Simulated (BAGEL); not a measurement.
**doublet C2H4BFS+ at 3 levels**

Aim: a comparison of 3 runs (UHF/3-21G, UHF/6-31G*, UHF/def2-SVP) of doublet C2H4BFS+. 

The results are computed with BAGEL 1.2.2.

### 1 The system as given

C2H4BFS+: 9 atoms, total charge +1, spin state doublet. As SMILES of the parent species, `C=CSBF`. Geometry: relaxed at GFN2-xTB. This is one conformer, not always the lowest. That shape belongs to the parent species and isn't relaxed for this state.

Bond lengths: C1–C2 1.318 Å, C2–S3 1.782 Å, S3–B4 1.772 Å, B4–F5 1.319 Å, C1–H6 1.077 Å, C1–H7 1.076 Å, C2–H8 1.078 Å, B4–H9 1.169 Å. Angles: C1–C2–S3 125.5°, C2–S3–B4 105.5°, S3–B4–F5 121.9°, C1–C2–H8 123.1°, S3–C2–H8 111.3°, C2–C1–H6 120.7°, C2–C1–H7 122.8°, S3–B4–H9 119.3°, F5–B4–H9 118.7°, H6–C1–H7 116.6°.

### 2 The energy at UHF/3-21G (density fitting with qzvpp-jkfit) (run 1)

Input file input.json:

```json
{ "bagel": [

{
  "title": "molecule",
  "basis": "3-21g",
  "df_basis": "qzvpp-jkfit",
  "angstrom": "true",
  "geometry": [
    { "atom": "C", "xyz": [    0.314210,   -0.829240,   -1.162870 ] },
    { "atom": "C", "xyz": [    0.569340,   -1.004450,    0.118080 ] },
    { "atom": "S", "xyz": [   -0.363990,   -0.303720,    1.464740 ] },
    { "atom": "B", "xyz": [   -0.715700,    1.364800,    0.981420 ] },
    { "atom": "F", "xyz": [   -0.271300,    1.870360,   -0.152360 ] },
    { "atom": "H", "xyz": [    0.925250,   -1.300330,   -1.913950 ] },
    { "atom": "H", "xyz": [   -0.489450,   -0.208100,   -1.516850 ] },
    { "atom": "H", "xyz": [    1.359750,   -1.642070,    0.479810 ] },
    { "atom": "H", "xyz": [   -1.328110,    2.052740,    1.701990 ] }
  ]
},
{
  "title": "uhf",
  "charge": 1,
  "nopen": 1
},
{
  "title": "print",
  "file": "orbitals.molden",
  "orbitals": "true"
}

]}
```

Command:

```
$ BAGEL_NUM_THREADS=1 BAGEL input.json > input.out
```

Log:

```text
* using 1 threads per process

  ===============================================================
  ===============================================================

  *** Geometry ***

  { "atom" : "C", "xyz" : [      0.593771,     -1.567036,     -2.197506 ] },
  { "atom" : "C", "xyz" : [      1.075897,     -1.898135,      0.223139 ] },
  { "atom" : "S", "xyz" : [     -0.687841,     -0.573948,      2.767957 ] },
  { "atom" : "B", "xyz" : [     -1.352477,      2.579098,      1.854615 ] },
  { "atom" : "F", "xyz" : [     -0.512683,      3.534468,     -0.287919 ] },
  { "atom" : "H", "xyz" : [      1.748469,     -2.457268,     -3.616841 ] },
  { "atom" : "H", "xyz" : [     -0.924926,     -0.393252,     -2.866431 ] },
  { "atom" : "H", "xyz" : [      2.569555,     -3.103063,      0.906709 ] },
  { "atom" : "H", "xyz" : [     -2.509764,      3.879116,      3.216295 ] },

  Number of auxiliary basis functions:      502

  Since a DF basis is specified, we compute 2- and 3-index integrals:
    o Being stored without compression. Storage requirement is 0.013 GB

  Number of basis functions:       57
  Number of electrons      :       46

    * METHOD: MOLECULE                             0.20

  *** Open-shell HF ***

  === Nuclear Repulsion ===
   200.0857091103

      * DIIS with orbital gradients will be used.

  === UHF iteration (3-21g) ===
      0       -596.22656910          0.03978057           0.08
      1       -596.33037097          0.02366343           0.08
      2       -596.35181047          0.01454158           0.08
      3       -596.36310741          0.00100827           0.08
      4       -596.36366341          0.00041375           0.08
      5       -596.36382705          0.00027764           0.08
[... 27 lines of this table left out ...]
     33       -596.36427327          0.00000001           0.08
     34       -596.36427327          0.00000001           0.08
    * SCF iteration converged.

    * S^2 (UHF) is 0.8157

    * Permanent dipole moment:
           (   -0.124161,     0.863749,     0.335201) a.u.

    * METHOD: UHF                                  2.93

    * METHOD: PRINT                                0.01

  ===============================================================
```

Wall time 3.3 s (1 thread of Arm Neoverse V1, shared host); peak memory 0.092 GiB.

### 3 A single-point energy at UHF/6-31G(d) (density fitting with qzvpp-jkfit, spherical functions) (run 2)

Input file hf.json:

```json
{ "bagel": [

{
  "title": "molecule",
  "basis": "6-31gs.json",
  "df_basis": "qzvpp-jkfit",
  "angstrom": "true",
  "geometry": [
    { "atom": "C", "xyz": [    0.314210,   -0.829240,   -1.162870 ] },
    { "atom": "C", "xyz": [    0.569340,   -1.004450,    0.118080 ] },
    { "atom": "S", "xyz": [   -0.363990,   -0.303720,    1.464740 ] },
    { "atom": "B", "xyz": [   -0.715700,    1.364800,    0.981420 ] },
    { "atom": "F", "xyz": [   -0.271300,    1.870360,   -0.152360 ] },
    { "atom": "H", "xyz": [    0.925250,   -1.300330,   -1.913950 ] },
    { "atom": "H", "xyz": [   -0.489450,   -0.208100,   -1.516850 ] },
    { "atom": "H", "xyz": [    1.359750,   -1.642070,    0.479810 ] },
    { "atom": "H", "xyz": [   -1.328110,    2.052740,    1.701990 ] }
  ]
},
{ "title": "uhf", "charge": 1, "nopen": 1 },
{ "title": "print", "file": "orbitals.molden", "orbitals": "true" }

]}
```

The basis set 6-31G* is read from a file made from the Basis Set Exchange's data (not shown).

Command:

```
$ BAGEL_NUM_THREADS=1 BAGEL hf.json > hf.out
```

Log:

```text
* using 1 threads per process

  ===============================================================
  ===============================================================

  *** Geometry ***

  { "atom" : "C", "xyz" : [      0.593771,     -1.567036,     -2.197506 ] },
  { "atom" : "C", "xyz" : [      1.075897,     -1.898135,      0.223139 ] },
  { "atom" : "S", "xyz" : [     -0.687841,     -0.573948,      2.767957 ] },
  { "atom" : "B", "xyz" : [     -1.352477,      2.579098,      1.854615 ] },
  { "atom" : "F", "xyz" : [     -0.512683,      3.534468,     -0.287919 ] },
  { "atom" : "H", "xyz" : [      1.748469,     -2.457268,     -3.616841 ] },
  { "atom" : "H", "xyz" : [     -0.924926,     -0.393252,     -2.866431 ] },
  { "atom" : "H", "xyz" : [      2.569555,     -3.103063,      0.906709 ] },
  { "atom" : "H", "xyz" : [     -2.509764,      3.879116,      3.216295 ] },

  Number of auxiliary basis functions:      502

  Since a DF basis is specified, we compute 2- and 3-index integrals:
    o Being stored without compression. Storage requirement is 0.027 GB

  Number of basis functions:       82
  Number of electrons      :       46

    * METHOD: MOLECULE                             0.30

  *** Open-shell HF ***

  === Nuclear Repulsion ===
   200.0857091103

      * DIIS with orbital gradients will be used.

  === UHF iteration (6-31gs.json) ===
      0       -599.24630319          0.03504654           0.13
      1       -599.37372155          0.02143450           0.13
      2       -599.40843208          0.01336577           0.12
      3       -599.42929623          0.00107196           0.14
      4       -599.43015481          0.00037811           0.12
      5       -599.43036259          0.00022000           0.14
[... 26 lines of this table left out ...]
     32       -599.43077619          0.00000001           0.13
     33       -599.43077619          0.00000001           0.13
    * SCF iteration converged.

    * S^2 (UHF) is 0.8214

    * Permanent dipole moment:
           (   -0.175934,     0.992400,     0.278709) a.u.

    * METHOD: UHF                                  4.64

    * METHOD: PRINT                                0.02

  ===============================================================
```

Wall time 5.1 s (1 thread of Arm Neoverse V1, shared host); peak memory 0.12 GiB.

### 4 A single-point energy at UHF/def2-SVP (density fitting with qzvpp-jkfit) (run 3)

Input file hf.json:

```json
{ "bagel" : [

{
  "title" : "molecule",
  "basis" : "svp",
  "df_basis" : "qzvpp-jkfit",
  "angstrom" : "true",
  "geometry" : [
    { "atom" : "C", "xyz" : [    0.314210,   -0.829240,   -1.162870 ] },
    { "atom" : "C", "xyz" : [    0.569340,   -1.004450,    0.118080 ] },
    { "atom" : "S", "xyz" : [   -0.363990,   -0.303720,    1.464740 ] },
    { "atom" : "B", "xyz" : [   -0.715700,    1.364800,    0.981420 ] },
    { "atom" : "F", "xyz" : [   -0.271300,    1.870360,   -0.152360 ] },
    { "atom" : "H", "xyz" : [    0.925250,   -1.300330,   -1.913950 ] },
    { "atom" : "H", "xyz" : [   -0.489450,   -0.208100,   -1.516850 ] },
    { "atom" : "H", "xyz" : [    1.359750,   -1.642070,    0.479810 ] },
    { "atom" : "H", "xyz" : [   -1.328110,    2.052740,    1.701990 ] }
  ]
},
{ "title" : "uhf", "charge" : 1, "nopen" : 1 },
{ "title" : "print", "file" : "orbitals.molden", "orbitals" : "true" }

]}
```

Command:

```
$ BAGEL_NUM_THREADS=1 BAGEL hf.json > hf.out
```

Log:

```text
* using 1 threads per process

  ===============================================================
  ===============================================================

  *** Geometry ***

  { "atom" : "C", "xyz" : [      0.593771,     -1.567036,     -2.197506 ] },
  { "atom" : "C", "xyz" : [      1.075897,     -1.898135,      0.223139 ] },
  { "atom" : "S", "xyz" : [     -0.687841,     -0.573948,      2.767957 ] },
  { "atom" : "B", "xyz" : [     -1.352477,      2.579098,      1.854615 ] },
  { "atom" : "F", "xyz" : [     -0.512683,      3.534468,     -0.287919 ] },
  { "atom" : "H", "xyz" : [      1.748469,     -2.457268,     -3.616841 ] },
  { "atom" : "H", "xyz" : [     -0.924926,     -0.393252,     -2.866431 ] },
  { "atom" : "H", "xyz" : [      2.569555,     -3.103063,      0.906709 ] },
  { "atom" : "H", "xyz" : [     -2.509764,      3.879116,      3.216295 ] },

  Number of auxiliary basis functions:      502

  Since a DF basis is specified, we compute 2- and 3-index integrals:
    o Being stored without compression. Storage requirement is 0.035 GB

  Number of basis functions:       94
  Number of electrons      :       46

    * METHOD: MOLECULE                             0.26

  *** Open-shell HF ***

  === Nuclear Repulsion ===
   200.0857091103

      * DIIS with orbital gradients will be used.

  === UHF iteration (svp) ===
      0       -598.96325038          0.03159809           0.15
      1       -599.09957718          0.02017529           0.15
      2       -599.14002617          0.01248818           0.15
      3       -599.16492766          0.00102437           0.15
      4       -599.16588324          0.00035770           0.15
      5       -599.16611101          0.00019674           0.15
[... 25 lines of this table left out ...]
     31       -599.16661342          0.00000001           0.15
     32       -599.16661342          0.00000001           0.15
    * SCF iteration converged.

    * S^2 (UHF) is 0.8225

    * Permanent dipole moment:
           (   -0.141507,     0.994672,     0.236564) a.u.

    * METHOD: UHF                                  5.06

    * METHOD: PRINT                                0.02

  ===============================================================
```

Wall time 5.7 s (1 thread of Arm Neoverse V1, shared host); peak memory 0.14 GiB.

### 5 All runs side by side

```csv
run,level,energy (Eh),⟨S²⟩,wall time
1,UHF/3-21G (density fitting with qzvpp-jkfit),-596.364273,0.816,3.3 s
2,"UHF/6-31G* (density fitting with qzvpp-jkfit, spherical functions)",-599.430776,0.821,5.1 s
3,UHF/def2-SVP (density fitting with qzvpp-jkfit),-599.166613,0.823,5.7 s
```

### 6 Summary of results

| quantity | value |
| --- | --- |
| run 3: total energy | -599.16661 Eh |
| run 3: ⟨S²⟩ | 0.823 |

**Reading.** Over the runs the total energy spans 83.444 eV. All runs together took 14 s, the longest 5.7 s.
